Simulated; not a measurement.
# GdAg (210): surface energy and levels

Aim: for GdAg, cut the (210) surface, relax it and get its surface energy and levels.

Computed with an electronic-structure code (DFT PBE, scalar-relativistic, plane waves, PAW, unless a step's input says otherwise).

2 further runs of the same task are left out: 2 set aside as unsound or not needed.

## (1) The starting structure

Symmetry: Pm-3m, No. 221, cubic system. The conventional cell has a = 3.686 Å, b = 3.686 Å, c = 3.686 Å, α = 90.00°, β = 90.00°, γ = 90.00°. Gd (site symmetry m-3m) has 8 Ag at 3.19 Å as nearest neighbours. Around Ag (site symmetry m-3m) lie 8 Gd at 3.19 Å.

As a file:

```cif
data_structure
_symmetry_space_group_name_H-M 'Pm-3m'
_symmetry_Int_Tables_number 221
_cell_length_a 3.6859
_cell_length_b 3.6859
_cell_length_c 3.6859
_cell_angle_alpha 90.000
_cell_angle_beta 90.000
_cell_angle_gamma 90.000
_cell_volume 50.08
loop_
_atom_site_label
_atom_site_type_symbol
_atom_site_symmetry_multiplicity
_atom_site_Wyckoff_symbol
_atom_site_fract_x
_atom_site_fract_y
_atom_site_fract_z
_atom_site_occupancy
Gd1 Gd 1 a 0.00000 0.00000 0.00000 1
Ag1 Ag 1 b 0.50000 0.50000 0.50000 1
```

It is the result of an earlier relaxation at this level (volume 25.04 Å³/atom; gap on the mesh: none (metal), site moments up to 7.0 μB).

## (2) The bulk in the cell of the plane

Contents of input.yaml:

```yaml
crystal:
  lattice:
    - [3.6859178953, 0.0, 0.0]
    - [0.0, 8.2419629734, 0.0]
    - [0.0, 3.2967851894, 1.6483925947]
  atoms:
    - { symbol: Gd, position: [0.0, 0.0, 0.0], spin: 7.68 }
    - { symbol: Ag, position: [0.5, 0.5, 0.5] }
basis:
  ecutwfc: 420
kpoints:
  mp_grid: { grid: [9, 5, 21] }
hamiltonian:
  xc: pbe
scf:
  occupations: { method: gaussian, width: 0.1 }
output:
  forces: true
  stress: true
  eigenvalues: true
  populations: true
  write_density: true
  write_potential: true
  elf: true
  volumetric_format: npy
magnetization:
  spin_polarized: true
```

Run with:

```sh
$ dft run input.yaml --threads 8 --pin off --max-ram 14336MiB --backend cpu --events-out ev --progress --plain --runs-dir out
```

The program printed, cut to the lines that bear on the results:

```text
[...]
SCF converged after 11 iterations
Magnetization: 7.1127 μB (22.0563 up, 14.9437 down)
Absolute magnetization: 7.1254 μB (∫|ρ↑−ρ↓|, with the PAW one-centre terms)
Spin contamination: 0.0155 ħ² per cell (⟨S²⟩ above its minimum at these occupations)
Per-site moments (μB) at R_I (Å): [(6.971145344486658, 1.3167406451154273), (0.0066512595278412166, 1.3167406451154273)]
Free energy (F): -16923.405349 eV
[...]
E sigma→0 (E₀):  -16923.400457 eV
Entropy (-TS):   -0.009784 eV (-4.892 meV/atom)
Fermi energy:    14.209215 eV
[...]
--- Forces (eV/Å), atoms counted from 1 ---
  atom   1  Gd     0.00000000     0.00000000     0.00000000
  atom   2  Ag     0.00000000     0.00000000     0.00000000
[...]
--- Stress (GPa, compression-positive) ---
       -0.020483       0.000000       0.000000
        0.000000      -0.093211      -0.083481
        0.000000      -0.083480       0.031945
  P = ⅓ Tr σ = -0.0272 GPa (-0.272 kbar)
--- Band table (eV; the first three rows and the last of 530) ---
  k-point 0 ↑: bands = ["-78.2022", "-41.6530", "-41.6512", "-41.6508", "-31.1902", "-8.4862", "-8.4836", "-8.4835", "7.9922", "8.8669", "8.8692", "9.4656", "9.4680", "9.4693", "9.4718", "9.4719", "9.4734", "9.4957", "9.5886", "9.5891", "9.5906", "14.4481", "14.4507", "18.3036", [...]
--- Löwdin populations: 2 sites ---
  site symbol       q [e]    m [muB]
     0     Gd     18.1378     7.1276
     1     Ag     18.6867    -0.0152
  spilling = 0.004743 (of n_electrons = 37.000000)
```

Run time: 20 s. Hardware: 8 threads of Arm Neoverse N1, shared host; peak memory 0.89 GiB.

## (3) Changed: ecutwfc 14.7 Ry, dr2_threshold 1.0e-09

input.yaml: that of step 2 with these lines changed.

```diff
@@ -9,3 +9,3 @@
 basis:
-  ecutwfc: 420
+  ecutwfc: "14.7 Ry"
 kpoints:
@@ -16,11 +16,7 @@
   occupations: { method: gaussian, width: 0.1 }
+  convergence: { dr2_threshold: 1.0e-09 }
 output:
   forces: true
+  eigenvalues: true
   stress: true
-  eigenvalues: true
-  populations: true
-  write_density: true
-  write_potential: true
-  elf: true
-  volumetric_format: npy
 magnetization:
```

Run with:

```sh
$ dft run input.yaml --threads 8 --pin off --max-ram 14336MiB --backend cpu --events-out ev --progress --plain --runs-dir out
```

The program printed, cut to the lines that bear on the results:

```text
Warning: basis.ecutwfc = 200.00368890801178 eV is below the records' recommended 420 eV, and the density's cutoff is lower with it unless basis.ecutrho_ratio is high enough to keep the records' density cutoff: compare with a run at a higher cutoff
Warning: crystal.symmetry: narrowed to the stabiliser of the k-point mesh — unitary ops 48 → 4; excluded 44 operations that carry a point of the 9×5×21 mesh (shift [0, 0, 0]) off the mesh (the run samples exactly the mesh kpoints.mp_grid names, as under crystal.symmetry.detect: false, and [...]
Warning: output.stress: scf.convergence.dr2_threshold = 1e-9 eV is looser than the 2e-10 eV advised for a printed stress (1e-10 eV for each atom of the cell: 2). What an SCF threshold leaves in a stress goes as its square root, and in the free energy as the threshold itself, and one [...]
Warning: RAYON_NUM_THREADS=8 ignored (pool sized by the plan → 8); use --threads N
[...]
SCF converged after 19 iterations
Magnetization: 6.5108 μB (21.7554 up, 15.2446 down)
Absolute magnetization: 6.5110 μB (∫|ρ↑−ρ↓|, with the PAW one-centre terms)
Spin contamination: 0.0386 ħ² per cell (⟨S²⟩ above its minimum at these occupations)
Per-site moments (μB) at R_I (Å): [(6.339341407855155, 1.3167406451154273), (0.03104310392838567, 1.3167406451154273)]
Free energy (F): -16902.152584 eV
[...]
E sigma→0 (E₀):  -16902.136487 eV
Entropy (-TS):   -0.032192 eV (-16.096 meV/atom)
Fermi energy:    13.911053 eV
[...]
--- Forces (eV/Å), atoms counted from 1 ---
  atom   1  Gd     0.00000000     0.00000000     0.00000000
  atom   2  Ag     0.00000000     0.00000000     0.00000000
[...]
--- Stress (GPa, compression-positive) ---
        2.480864       0.000000       0.000000
        0.000000       2.277955       0.292714
        0.000000       0.292731       1.896842
  P = ⅓ Tr σ = 2.2186 GPa (22.186 kbar)
--- Band table (eV; the first three rows and the last of 530) ---
[... band rows left out ...]
[...]
```

It took 12 s on 8 threads of Arm Neoverse N1, shared host; peak memory 0.61 GiB.

| run | ending | energy change | pressure (GPa) | gap (eV) | abs. moment (μB) | force (eV/Å) | cycles | time |
| --- | --- | --- | --- | --- | --- | --- | --- | --- |
| step 2 | converged | 0 | 0.0 | 0.00 | 7.13 | 0.00 | 11 | 20 s |
| variant | converged | +10.63 eV/atom | 2.2 | 0.00 | 6.51 | 0.00 | 19 | 12 s |

Changing the cutoff and convergence setting moves the energy by +10.63 eV/atom, and the pressure goes from 0.0 to 2.2 GPa and the absolute moment goes from 7.13 to 6.51 μB. The lower cutoff gives the higher energy: the smaller basis describes the state less well. The log warns that the cutoff is under what these potentials recommend, so the shift is basis error. These settings are too coarse to quote as the system's properties.

Bulk reference and slab share their plane, in-plane mesh and smearing. Its energy with the smearing taken to zero: -8461.7002 eV/atom.

## (4) The (210) slab

Miller indices refer to the conventional cell of the relaxed bulk, Pm-3m (No. 221): a = 3.686 Å, b = 3.686 Å, c = 3.686 Å, α = 90.00°, β = 90.00°, γ = 90.00°.

Cut from the relaxed bulk: a (210) slab, 11.5 Å thick as cut, with 15 Å of vacuum; its outer planes are Ag (top) and Ag (bottom).

The slab as cut. Layers, bottom to top:

| plane | atoms per cell | height over the lowest (Å) |
| --- | --- | --- |
| 1 | Ag | 0.00 |
| 2 | Gd | 0.82 |
| 3 | Ag | 1.65 |
| 4 | Gd | 2.47 |
| 5 | Ag | 3.30 |
| 6 | Gd | 4.12 |
| 7 | Ag | 4.95 |
| 8 | Gd | 5.77 |
| 9 | Ag | 6.59 |
| 10 | Gd | 7.42 |
| 11 | Ag | 8.24 |
| 12 | Gd | 9.07 |
| 13 | Ag | 9.89 |
| 14 | Gd | 10.71 |
| 15 | Ag | 11.54 |

[end of part 1 of 3]
